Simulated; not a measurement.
# In3Sb2As: a closer look at a trial structure

The task, for In3Sb2As: get its elastic tensor and repeat the electronic structure at other levels of theory.

Computed with an electronic-structure code (DFT PBE, scalar-relativistic, plane waves, PAW, unless a step names another level, unless a step's input says otherwise).

1 further run of the same task is left out (set aside as unsound or not needed). Runs told in other sessions of the task aren't counted.

**1. The starting structure**

The structure is trigonal, space group P3m1 (No. 156). Conventional cell: a = 4.590 Å, b = 4.590 Å, c = 11.242 Å, α = 90.00°, β = 90.00°, γ = 120.00°. In (site symmetry 3m) is surrounded by 1 As at 2.68 Å and 3 Sb at 2.84 Å. Around In (site symmetry 3m) lie 4 Sb at 2.84 to 2.86 Å. In (site symmetry 3m) is surrounded by 3 As at 2.77 Å and 1 Sb at 2.88 Å. Sb (site symmetry 3m) has 4 In at 2.84 to 2.86 Å in its first shell of neighbours. Sb (site symmetry 3m) has 4 In at 2.84 to 2.88 Å in its first shell of neighbours. As (site symmetry 3m) has 4 In at 2.68 to 2.77 Å in its first shell of neighbours.

Structure file:

```
In Sb As
1.0
     4.58969    0.00000    0.00000
    -2.29484    3.97478    0.00000
     0.00000    0.00000   11.24182
In Sb As
3 2 1
Direct
  0.00000 0.00000 0.01212
  0.33333 0.66667 0.66727
  0.66667 0.33333 0.32113
  0.33333 0.66667 0.92175
  0.66667 0.33333 0.57710
  0.00000 0.00000 0.25064
```

It is the end of an earlier relaxation with the same method, from a generated guess; it needn't be the stable form of this composition. At a tolerance of 0.05 Å it has space group P3m1 (No. 156); it has 34.18 Å³/atom, an uncorrected energy of -0.15 eV/atom over the elements and, on its mesh, gap none (metal).

**2. Strained cells: the elastic tensor**

Contents of input.yaml:

```yaml
crystal:
  lattice:
    - [4.5912149247, 0.0, 0.0]
    - [-2.2956074623, 3.9761087591, 0.0]
    - [0.0, 0.0, 11.2448941935]
  atoms:
    - { symbol: In, position: [0.0, 0.0, 0.0125779936] }
    - { symbol: In, position: [0.3333333333, 0.6666666667, 0.6672759342] }
    - { symbol: In, position: [0.6666666667, 0.3333333333, 0.3205490836] }
    - { symbol: Sb, position: [0.3333333333, 0.6666666667, 0.9217549669] }
    - { symbol: Sb, position: [0.6666666667, 0.3333333333, 0.5768704102] }
    - { symbol: As, position: [0.0, 0.0, 0.2509706114] }
basis:
  ecutwfc: 420
kpoints:
  mp_grid: { grid: [12, 12, 4] }
hamiltonian:
  xc: pbe
scf:
  occupations: { method: fermi_dirac, width: 0.15 }
output:
  forces: true
  stress: true
  eigenvalues: true
elastic:
  mode: relaxed_ion
  amplitude: 0.005
  stencil: two_point
```

Run with:

```bash
dft run input.yaml --threads 4 --pin off --max-ram 8192MiB --backend cpu --events-out ev --progress --plain --runs-dir out
```

Output:

```text
Warning: RAYON_NUM_THREADS=4 ignored (pool sized by the plan → 4); use --threads N
band count auto-derived: 56 (N_el = 84.0; filled up to band 42; 51 by the electrons, moments and atoms)
Engine: dft, x86_64-unknown-linux-gnu
Pseudopotentials: kind: paw
Pseudopotential: In, paw, valence charge 13, recommended cutoff 420 eV (normal), In.paw
Pseudopotential: Sb, paw, valence charge 15, recommended cutoff 420 eV (normal), Sb.paw
Pseudopotential: As, paw, valence charge 15, recommended cutoff 420 eV (normal), As.paw
Functional definition: PBE
  parameter kappa = 0.804
  parameter beta = 0.06672455060314922
  exchange = pbe_x(kappa = kappa, mu = beta*pi^2/3)
  correlation = pbe_c(beta = beta)
Crystal: 6 atoms, lattice volume = 205.277 Å³
Basis set: ecut = 420 eV, 4075 PW (Γ), exchange–correlation on 64×64×160 points (8 copies of the dense FFT grid, shifted against one another)
Bands: 56, of which v1, the nominal top of the filled ones, is band 42 counted from 1 (41 counted from 0)
Symmetry: 6 space group operations
Space group: P3m1 (ITA 156), of the structure as read, at distance tolerance 5.9e-5 Å
k-points: 69 of 576 (time reversal used)
Non-local potential: In, projectors of the file, l = 0: 2, l = 1: 2, l = 2: 2, l = 3: 2
Non-local potential: Sb, projectors of the file, l = 0: 2, l = 1: 2, l = 2: 2, l = 3: 2
Non-local potential: As, projectors of the file, l = 0: 2, l = 1: 2, l = 2: 3, l = 3: 1
PAW form: soft (Blöchl's): semilocal exchange-correlation on the pseudo side does not see the compensation charge
PAW one-centre angular grid: In, 590 points (default); XC on 64 Gauss nodes
PAW one-centre angular grid: Sb, 590 points (default); XC on 64 Gauss nodes
PAW one-centre angular grid: As, 590 points (default); XC on 64 Gauss nodes
Initial density: superposition of atomic densities (neutral atoms: chi_scale 0, normalization atom), corrected by the library's trained network
Initial wavefunctions: pseudopotential atomic-orbital guess
Functional: x = pbe(κ = 0.804, μ = 0.2195149727645171), c = pbe(β = 0.06672455060314922)
SCF iter   1: F=—  HF=-34619.545204 eV  |F-HF|=—  |Δ(HF+E_count)|=         —  Δρ=2.26e-3  dr2=4.38e-2  ethr=1.77e-3  ⟨swp⟩=9.0  Hψ=16802  notcnv=0  defer=13
preconditioner: auto → Kerker (q_TF=auto, 2.351 Å⁻¹)  [metal: Δε(μ)=0.157 eV  Ē_g=14.437 eV  σ=0.150 eV  W_gap=0.26  n_scr=50 (ndim 8)  ℏωp=19.0 eV  f_vac=0.127  D(μ)=0.35/eV (n_scr^D=0)]
SCF iter   2: F=—  HF=-34619.535305 eV  |F-HF|=—  |Δ(HF+E_count)|=   9.90e-3  Δρ=1.44e-3  dr2=2.13e-2  ethr=5.22e-5  ⟨swp⟩=2.0  Hψ=5204  notcnv=0  defer=12
preconditioner: auto → LDOS  [metal: Δε(μ)=0.152 eV  Ē_g=14.420 eV  σ=0.150 eV  W_gap=0.25  n_scr=50 (ndim 8)  ℏωp=19.0 eV  f_vac=0.126  D(μ)=0.36/eV (n_scr^D=2)  β→1.0]
SCF iter   3: F=—  HF=-34619.533776 eV  |F-HF|=—  |Δ(HF+E_count)|=   1.53e-3  Δρ=1.27e-3  dr2=6.30e-3  ethr=2.53e-5  ⟨swp⟩=2.0  Hψ=5592  notcnv=0  defer=12
SCF iter   4: F=—  HF=-34619.532675 eV  |F-HF|=—  |Δ(HF+E_count)|=   1.10e-3  Δρ=5.35e-4  dr2=2.22e-3  ethr=7.50e-6  ⟨swp⟩=2.1  Hψ=5588  notcnv=0  defer=12
SCF iter   5: F=—  HF=-34619.532286 eV  |F-HF|=—  |Δ(HF+E_count)|=   3.89e-4  Δρ=2.25e-4  dr2=9.19e-5  ethr=2.64e-6  ⟨swp⟩=3.0  Hψ=6530  notcnv=0  defer=12
SCF iter   6: F=—  HF=-34619.532296 eV  |F-HF|=—  |Δ(HF+E_count)|=   1.04e-5  Δρ=6.84e-5  dr2=1.33e-5  ethr=1.09e-7  ⟨swp⟩=2.0  Hψ=6326  notcnv=0  defer=12
SCF iter   7: F=—  HF=-34619.532295 eV  |F-HF|=—  |Δ(HF+E_count)|=   9.59e-7  Δρ=3.61e-5  dr2=2.14e-6  ethr=1.59e-8  ⟨swp⟩=2.8  Hψ=6595  notcnv=0  defer=12
SCF iter   8: F=—  HF=-34619.532362 eV  |F-HF|=—  |Δ(HF+E_count)|=   6.65e-5  Δρ=8.42e-6  dr2=1.06e-6  ethr=2.54e-9  ⟨swp⟩=2.0  Hψ=6284  notcnv=0  defer=17
SCF iter   9: F=—  HF=-34619.532362 eV  |F-HF|=—  |Δ(HF+E_count)|=   1.68e-7  Δρ=1.90e-6  dr2=1.01e-8  ethr=1.26e-9  ⟨swp⟩=2.0  Hψ=4156  notcnv=0  defer=17
SCF iter  10: F=—  HF=-34619.532362 eV  |F-HF|=—  |Δ(HF+E_count)|=   1.42e-8  Δρ=6.07e-7  dr2=7.96e-10  ethr=1.20e-11  ⟨swp⟩=2.0  Hψ=5667  notcnv=0  defer=17
SCF iter  11: F=—  HF=-34619.532362 eV  |F-HF|=—  |Δ(HF+E_count)|=   1.09e-9  Δρ=1.63e-7  dr2=5.97e-11  ethr=9.48e-13 (applied; sched 1.00e-12)  ⟨swp⟩=2.0  Hψ=5667  notcnv=0  defer=17
SCF iter  12: F=—  HF=-34619.532362 eV  |F-HF|=—  |Δ(HF+E_count)|=  2.18e-11  Δρ=3.29e-8  dr2=2.55e-12  ethr=7.11e-14 (applied; sched 1.00e-12)  ⟨swp⟩=2.0  Hψ=6689  notcnv=0  defer=138
SCF iter  13: F=—  HF=-34619.532362 eV  |F-HF|=—  |Δ(HF+E_count)|=    0.00e0  Δρ=1.34e-8  dr2=3.37e-13  ethr=3.04e-15 (applied; sched 1.00e-12)  ⟨swp⟩=2.0  Hψ=5290  notcnv=0  defer=140
SCF iter  14: F=-34619.532362 eV  HF=-34619.532362 eV  |F-HF|=0.00e0  |Δ(HF+E_count)|=    0.00e0  Δρ=2.77e-9  dr2=1.14e-14  ethr=1.00e-12  ⟨swp⟩=10.2  Hψ=14988  notcnv=0
SCF 1 converged in 14 iterations: F = -34619.532362 eV  dr2 = 1.14e-14
relax step   1: F+E_penalty+E_count = -34619.53236169 eV  Δ(F+E_penalty+E_count) = +0.000e0 eV  max|allowed force component| = 9.427e-4 eV/Å  Δτ_max = 0.0000 Å  (14 SCF iters, accepted)
[... from here on, the SCF cycles and remarks between the steps are left out ...]
relax step   2: F+E_penalty+E_count = -34619.53236162 eV  Δ(F+E_penalty+E_count) = +6.603e-8 eV  max|allowed force component| = 1.248e-3 eV/Å  Δτ_max = 0.0003 Å  (11 SCF iters, rejected (line search))
relax step   3: F+E_penalty+E_count = -34619.53236177 eV  Δ(F+E_penalty+E_count) = -8.137e-8 eV  max|allowed force component| = 3.000e-6 eV/Å  Δτ_max = 0.0001 Å  (8 SCF iters, accepted)
relax step   1: F+E_penalty+E_count = -34619.53097496 eV  Δ(F+E_penalty+E_count) = +0.000e0 eV  max|allowed force component| = 3.035e-2 eV/Å  Δτ_max = 0.0000 Å  (13 SCF iters, accepted)
relax step   2: F+E_penalty+E_count = -34619.53122837 eV  Δ(F+E_penalty+E_count) = -2.534e-4 eV  max|allowed force component| = 6.398e-3 eV/Å  Δτ_max = 0.0033 Å  (10 SCF iters, accepted)
relax step   3: F+E_penalty+E_count = -34619.53123695 eV  Δ(F+E_penalty+E_count) = -8.573e-6 eV  max|allowed force component| = 5.937e-4 eV/Å  Δτ_max = 0.0014 Å  (9 SCF iters, accepted)
relax step   4: F+E_penalty+E_count = -34619.53123711 eV  Δ(F+E_penalty+E_count) = -1.586e-7 eV  max|allowed force component| = 1.681e-4 eV/Å  Δτ_max = 0.0002 Å  (8 SCF iters, accepted)
relax step   5: F+E_penalty+E_count = -34619.53123712 eV  Δ(F+E_penalty+E_count) = -1.466e-8 eV  max|allowed force component| = 2.104e-5 eV/Å  Δτ_max = 0.0001 Å  (7 SCF iters, accepted)
relax step   1: F+E_penalty+E_count = -34619.53103337 eV  Δ(F+E_penalty+E_count) = +0.000e0 eV  max|allowed force component| = 2.885e-2 eV/Å  Δτ_max = 0.0000 Å  (13 SCF iters, accepted)
relax step   2: F+E_penalty+E_count = -34619.53127473 eV  Δ(F+E_penalty+E_count) = -2.414e-4 eV  max|allowed force component| = 2.308e-3 eV/Å  Δτ_max = 0.0034 Å  (10 SCF iters, accepted)
relax step   3: F+E_penalty+E_count = -34619.53127567 eV  Δ(F+E_penalty+E_count) = -9.347e-7 eV  max|allowed force component| = 1.933e-4 eV/Å  Δτ_max = 0.0005 Å  (8 SCF iters, accepted)
relax step   4: F+E_penalty+E_count = -34619.53127568 eV  Δ(F+E_penalty+E_count) = -8.637e-9 eV  max|allowed force component| = 2.663e-5 eV/Å  Δτ_max = 0.0001 Å  (7 SCF iters, accepted)
relax step   1: F+E_penalty+E_count = -34619.53077794 eV  Δ(F+E_penalty+E_count) = +0.000e0 eV  max|allowed force component| = 4.687e-2 eV/Å  Δτ_max = 0.0000 Å  (13 SCF iters, accepted)
relax step   2: F+E_penalty+E_count = -34619.53112775 eV  Δ(F+E_penalty+E_count) = -3.498e-4 eV  max|allowed force component| = 1.467e-2 eV/Å  Δτ_max = 0.0035 Å  (11 SCF iters, accepted)
relax step   3: F+E_penalty+E_count = -34619.53114524 eV  Δ(F+E_penalty+E_count) = -1.749e-5 eV  max|allowed force component| = 8.984e-4 eV/Å  Δτ_max = 0.0015 Å  (9 SCF iters, accepted)
relax step   4: F+E_penalty+E_count = -34619.53114538 eV  Δ(F+E_penalty+E_count) = -1.400e-7 eV  max|allowed force component| = 2.502e-4 eV/Å  Δτ_max = 0.0002 Å  (8 SCF iters, accepted)
relax step   5: F+E_penalty+E_count = -34619.53114540 eV  Δ(F+E_penalty+E_count) = -1.464e-8 eV  max|allowed force component| = 4.194e-6 eV/Å  Δτ_max = 0.0000 Å  (7 SCF iters, accepted)
relax step   1: F+E_penalty+E_count = -34619.53086843 eV  Δ(F+E_penalty+E_count) = +0.000e0 eV  max|allowed force component| = 4.317e-2 eV/Å  Δτ_max = 0.0000 Å  (13 SCF iters, accepted)
relax step   2: F+E_penalty+E_count = -34619.53119468 eV  Δ(F+E_penalty+E_count) = -3.263e-4 eV  max|allowed force component| = 1.688e-3 eV/Å  Δτ_max = 0.0041 Å  (11 SCF iters, accepted)
relax step   3: F+E_penalty+E_count = -34619.53119513 eV  Δ(F+E_penalty+E_count) = -4.480e-7 eV  max|allowed force component| = 4.435e-5 eV/Å  Δτ_max = 0.0001 Å  (8 SCF iters, accepted)
relax step   1: F+E_penalty+E_count = -34619.53198855 eV  Δ(F+E_penalty+E_count) = +0.000e0 eV  max|allowed force component| = 2.196e-2 eV/Å  Δτ_max = 0.0000 Å  (12 SCF iters, accepted)
relax step   2: F+E_penalty+E_count = -34619.53207322 eV  Δ(F+E_penalty+E_count) = -8.466e-5 eV  max|allowed force component| = 3.827e-3 eV/Å  Δτ_max = 0.0027 Å  (9 SCF iters, accepted)
relax step   3: F+E_penalty+E_count = -34619.53207541 eV  Δ(F+E_penalty+E_count) = -2.196e-6 eV  max|allowed force component| = 5.580e-4 eV/Å  Δτ_max = 0.0006 Å  (9 SCF iters, accepted)
relax step   4: F+E_penalty+E_count = -34619.53207545 eV  Δ(F+E_penalty+E_count) = -3.811e-8 eV  max|allowed force component| = 5.001e-5 eV/Å  Δτ_max = 0.0001 Å  (7 SCF iters, accepted)
relax step   5: F+E_penalty+E_count = -34619.53207545 eV  Δ(F+E_penalty+E_count) = -1.288e-9 eV  max|allowed force component| = 1.550e-5 eV/Å  Δτ_max = 0.0000 Å  (6 SCF iters, accepted)
relax step   1: F+E_penalty+E_count = -34619.53198582 eV  Δ(F+E_penalty+E_count) = +0.000e0 eV  max|allowed force component| = 2.230e-2 eV/Å  Δτ_max = 0.0000 Å  (12 SCF iters, accepted)
relax step   2: F+E_penalty+E_count = -34619.53207379 eV  Δ(F+E_penalty+E_count) = -8.797e-5 eV  max|allowed force component| = 1.684e-3 eV/Å  Δτ_max = 0.0032 Å  (10 SCF iters, accepted)
relax step   3: F+E_penalty+E_count = -34619.53207416 eV  Δ(F+E_penalty+E_count) = -3.721e-7 eV  max|allowed force component| = 2.522e-4 eV/Å  Δτ_max = 0.0006 Å  (8 SCF iters, accepted)
relax step   4: F+E_penalty+E_count = -34619.53207418 eV  Δ(F+E_penalty+E_count) = -1.630e-8 eV  max|allowed force component| = 1.050e-4 eV/Å  Δτ_max = 0.0001 Å  (7 SCF iters, accepted)
relax step   5: F+E_penalty+E_count = -34619.53207418 eV  Δ(F+E_penalty+E_count) = -2.619e-9 eV  max|allowed force component| = 1.050e-5 eV/Å  Δτ_max = 0.0000 Å  (7 SCF iters, accepted)
iter 1 solved again at ethr=1.00e-12 eV; its pass at ethr=3.10e-3 eV (dr2=6.56e-12 eV) is discarded
SCF iter   1: F=—  HF=-34619.532072 eV  |F-HF|=—  |Δ(HF+E_count)|=         —  Δρ=1.16e-7  dr2=7.33e-12  ethr=1.00e-12  ⟨swp⟩=2.4  Hψ=37651  notcnv=0
SCF iter   2: F=—  HF=-34619.532074 eV  |F-HF|=—  |Δ(HF+E_count)|=   2.22e-6  Δρ=1.29e-7  dr2=1.71e-11  ethr=8.73e-15 (applied; sched 1.00e-12)  ⟨swp⟩=3.2  Hψ=23382  notcnv=0
SCF iter   3: F=—  HF=-34619.532074 eV  |F-HF|=—  |Δ(HF+E_count)|=  7.28e-12  Δρ=6.70e-8  dr2=3.07e-12  ethr=2.04e-14 (applied; sched 1.00e-12)  ⟨swp⟩=2.0  Hψ=15259  notcnv=0
SCF iter   4: F=—  HF=-34619.532074 eV  |F-HF|=—  |Δ(HF+E_count)|=    0.00e0  Δρ=5.14e-8  dr2=1.49e-12  ethr=3.66e-15 (applied; sched 1.00e-12)  ⟨swp⟩=1.9  Hψ=9575  notcnv=0
SCF iter   5: F=—  HF=-34619.532074 eV  |F-HF|=—  |Δ(HF+E_count)|=    0.00e0  Δρ=4.00e-8  dr2=8.75e-13  ethr=1.77e-15 (applied; sched 1.00e-12)  ⟨swp⟩=1.0  Hψ=9184  notcnv=0
SCF iter   6: F=—  HF=-34619.532074 eV  |F-HF|=—  |Δ(HF+E_count)|=  7.28e-12  Δρ=2.43e-8  dr2=3.20e-13  ethr=1.04e-15 (applied; sched 1.00e-12)  ⟨swp⟩=1.7  Hψ=9374  notcnv=0
SCF iter   7: F=-34619.532074 eV  HF=-34619.532074 eV  |F-HF|=0.00e0  |Δ(HF+E_count)|=  7.28e-12  Δρ=9.46e-9  dr2=4.73e-14  ethr=1.00e-12  ⟨swp⟩=2.8  Hψ=31903  notcnv=0
SCF 37 converged in 7 iterations: F = -34619.532074 eV  dr2 = 4.73e-14
SCF converged after 11 iterations
Free energy (F): -34619.532362 eV
Harris-Foulkes:  -34619.532362 eV  (|F-HF|=7.28e-12)
Internal energy: -34619.497366 eV  (E = F + TS)
E sigma→0 (E₀):  -34619.514864 eV
Entropy (-TS):   -0.034996 eV (-5.833 meV/atom)
Fermi energy:    6.852687 eV
--- Per-component energies (eV) ---
  E_band       = -898.481154
  E_kinetic    = 1243.165994
  E_local      = -10004.912068  (includes V_loc(G=0)·N_el)
  E_nonlocal   = 1156.021633
  E_hartree    = 4472.417252
  E_xc         = -999.824654
  E_vxc        = -566.723869  (∫ρ·V_xc dr)
  E_paw        = -23452.637523  (= ΣΔE_a)
  E_vpaw       = -1670.867423  (= ΣTr[D̂ρ^β])
  E_aug_tail   = 0.000082  (compensation charges beyond the density's cutoff)
  E_ewald      = -7033.728082
  E_smearing   = -0.034996  (= −TS)
  E_closure    = 0.000000  (closes the sum)
  Σ components = -34619.532362   (vs F -34619.532362, Δ=0.00e0)
--- Forces (eV/Å), atoms counted from 1 ---
  atom   1  In     0.00000000     0.00000000     0.00000193
  atom   2  In     0.00000000     0.00000000     0.00000236
  atom   3  In     0.00000000     0.00000000     0.00000108
  atom   4  Sb    -0.00000000     0.00000000    -0.00000160
  atom   5  Sb    -0.00000000    -0.00000000    -0.00000299
  atom   6  As    -0.00000000    -0.00000000    -0.00000080
  max |Σ_I F_I| component: 1.52e-8 eV/Å
--- Stress (GPa, compression-positive) ---
        0.001130      -0.000000      -0.000000
       -0.000000       0.001130       0.000000
       -0.000000       0.000000       0.002928
  P = ⅓ Tr σ = 0.0017 GPa (0.017 kbar)
--- Band table (eV; the first three rows and the last of 69) ---
  k-point 0: bands = ["-28.5675", "-28.5675", "-28.5526", "-28.5520", "-28.5520", "-21.7302", "-21.7286", "-21.7286", "-21.7234", "-21.7176", "-21.7176", "-21.7150", "-21.7150", "-21.7034", "-21.7034", "-7.9087", "-7.8561", "-7.8561", "-7.8008", "-7.8008", "-7.7573", "-7.7331", "-7.7283", "-7.7283", "-7.6992", "-7.6992", "-7.6633", "-7.6633", "-7.6277", "-7.6277", "-4.3447", "-3.2595", "-2.8947", "2.1209", "2.2402", "5.5783", "5.5783", "5.7651", "6.1508", "6.1508", "6.5720", "6.7485", "6.7485", "7.2766", "7.6947", "9.8788", "9.8788", "9.8957", "10.6428", "10.6428", "10.7201", "10.7201", "11.9994", "12.5311", "12.7637", "13.5935"]
[... 3 lines left out ...]
--- Elastic constants: 3 strain directions × 2 members + reference (group order 6) ---
  dense FFT box of the reference and of every strained cell: 32×32×80
  strains applied: 11, 33, 23; error gains: componentwise 1.00 (the most a stress slope's error grows in a printed constant), spectral 1.41 (1 for all six strains in a standard setting)
  reference relaxed by the batch: 3 steps; max|allowed force component| 9.43e-4 eV/Å at the deck's positions, 3.00e-6 at the last accepted step, 2.98e-6 by the solve of record
  largest displacement 1.2e-4 Å; the constants are those of the deck's cell at these positions:
  atoms:
    - { symbol: In, position: [4.2039414814943717e-22, -6.118685682378917e-33, 0.012573355501825615] }
    - { symbol: In, position: [0.3333333333333333, 0.6666666666666667, 0.6672736984500836] }
    - { symbol: In, position: [0.6666666666666665, 0.3333333333333333, 0.3205597166340505] }
    - { symbol: Sb, position: [0.3333333333333333, 0.6666666666666667, 0.921756164404741] }
    - { symbol: Sb, position: [0.6666666666666665, 0.3333333333333333, 0.5768679478128426] }
    - { symbol: As, position: [2.260820219511347e-22, -3.39609832233768e-33, 0.25096811709645683] }
  C = ∂σ_k/∂η_j (tension-positive GPa; Voigt order 11 22 33 23 13 12):
        69.094     26.045     22.201      6.016      0.000     -0.000
        26.045     69.094     22.201     -6.016     -0.000     -0.000
        22.205     22.205     74.267     -0.000      0.000     -0.000
         6.015     -6.015      0.000     17.873     -0.000     -0.000
         0.000     -0.000     -0.000      0.000     17.873      6.015
        -0.000      0.000      0.000     -0.000      6.016     21.524
  reference stress σ⁰ (GPa):     -0.001     -0.001     -0.003     -0.000      0.000      0.000
  C* (energy form; C + prestress term) asymmetry max|C*_kj − C*_jk| = 1.426e-3 GPa — a small one proves nothing (zero by symmetry where the batch's group is 432, −43m or m−3m); a large one is finite-difference/SCF noise where every solve meets its electron count
  moduli (Voigt/Reuss/Hill, GPa): K = 39.26/39.26/39.26   G = 20.92/18.88/19.90   E = 51.07   ν = 0.283
  mechanically stable: yes (min eigenvalue of sym C = 13.41 GPa)
  strain η (Voigt 11):  stress-route row diagonal C_11 = 69.09 GPa, energy-path curvature d²(F+E_count+ΔE)/dδ²/Ω₀ = 69.10 GPa
         δ    σ_11 (GPa)             F (eV)   n_scf  n_hpsi   n_pw
    -5.000e-3      -0.3508      -34619.5312371       7  137909   4043   relax 5 steps, max|allowed force component| 2.10e-5 eV/Å
     5.000e-3       0.3402      -34619.5312757       7  139424   4075   relax 4 steps, max|allowed force component| 2.66e-5 eV/Å
  strain η (Voigt 33):  stress-route row diagonal C_33 = 74.27 GPa, energy-path curvature d²(F+E_count+ΔE)/dδ²/Ω₀ = 74.28 GPa
         δ    σ_33 (GPa)             F (eV)   n_scf  n_hpsi   n_pw
    -5.000e-3      -0.3778      -34619.5311454       7   59142   4051   relax 5 steps, max|allowed force component| 4.19e-6 eV/Å
     5.000e-3       0.3649      -34619.5311951       7   59301   4087   relax 3 steps, max|allowed force component| 4.43e-5 eV/Å
  strain η (Voigt 23):  stress-route row diagonal C_44 = 17.87 GPa, energy-path curvature d²(F+E_count+ΔE)/dδ²/Ω₀ = 17.87 GPa
         δ    σ_23 (GPa)             F (eV)   n_scf  n_hpsi   n_pw
    -5.000e-3      -0.0890      -34619.5320755       7  138765   4051   relax 5 steps, max|allowed force component| 1.55e-5 eV/Å
     5.000e-3       0.0897      -34619.5320742       7  138530   4051   relax 5 steps, max|allowed force component| 1.05e-5 eV/Å
```

Wall time 18 min (4 threads of Intel Xeon Platinum 8375C at 2.90GHz (Ice Lake), shared host); peak memory 2.1 GiB.

Derived from the tensor and the density, 5.362 g/cm³, with v_l = √((B+4G/3)/ρ), v_t = √(G/ρ), v_m = [(2/v_t³+1/v_l³)/3]^(−1/3) and Θ = (ħ/k_B)·v_m·(6π²n/V)^(1/3):

| quantity | value |
| --- | --- |
| bulk modulus B | 39.3 GPa |
| shear modulus G | 19.9 GPa |
| B/G | 1.97 |
| universal anisotropy index | 0.54 |
| sound speeds v_l, v_t | 3503, 1926 m/s |
| Debye temperature Θ | 197 K |

Young's modulus by Cartesian direction:

| direction | E (GPa) |
| --- | --- |
| (1, 0, 0) | 53 |
| (0, 1, 0) | 53 |
| (0, 0, 1) | 64 |
| (1, 1, 0) | 53 |
| (1, 0, 1) | 45 |
| (0, 1, 1) | 38 |
| (1, 1, 1) | 54 |

(Part 1 of 2 ends here.)
